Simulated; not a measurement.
**KBr: a single-point run**

The task is a single-point run on KBr. The structure is shown as the input types it. The cell is built on a prototype (zincblende) and needn't be the phase found in nature.

Program: an electronic-structure code. Level of theory: density functional or hybrid calculation with the settings of its input, plane waves (as first typed). These are calculated values, not measurements.

## (1) The starting structure

It takes space group F-43m (No. 216, cubic). The conventional cell has a = 7.377 Å, b = 7.377 Å, c = 7.377 Å, α = 90.00°, β = 90.00°, γ = 90.00°. K (site symmetry -43m) is surrounded by 4 Br at 3.19 Å. Br (site symmetry -43m) is surrounded by 4 K at 3.19 Å.

As a file:

```
CELL_PARAMETERS angstrom
0.00000 3.68830 3.68830
3.68830 0.00000 3.68830
3.68830 3.68830 0.00000
ATOMIC_POSITIONS crystal
K 0.00000 0.00000 0.00000
Br 0.25000 0.25000 0.25000
```

## (2) The calculation

File input.yaml:

```yaml
crystal:
  lattice:
    - [0.0, 3.6882992816, 3.6882992816]
    - [3.6882992816, 0.0, 3.6882992816]
    - [3.6882992816, 3.6882992816, 0.0]
  atoms:
    - { symbol: K, position: [0.0, 0.0, 0.0] }
    - { symbol: Br, position: [0.25, 0.25, 0.25] }
kpoints:
  mp_grid: { grid: [4, 4, 4] }
hamiltonian:
  xc: pbe
scf:
  occupations: { method: fixed }
  n_extra_bands: 4
  mixing: { beta: 5.0 }
  max_iter: 52
output:
  forces: true
  stress: true
  eigenvalues: true
```

Launch:

```sh
$ dft run input.yaml --threads 4 --pin off --max-ram 3686MiB --backend cpu --events-out ev --progress --plain --runs-dir out
```

Q: Will this input give a usable result? If not, why, and what should change?

Nothing was computed: the input was turned down at the start. The line that matters: «invalid value for `scf.mixing.beta`: must be finite and in (0, 1]; got 5»

Look at the input: scf.mixing.beta is 5.0. A value lies outside the range that the key allows.

Remedy: delete scf.mixing.beta (the default then holds).

Timing: the run behind this (2 atoms in its input) lasted 0.02 s of wall time on 4 threads of Intel Xeon Platinum 8488C (Sapphire Rapids). The host was shared with other jobs. The program was a development build.
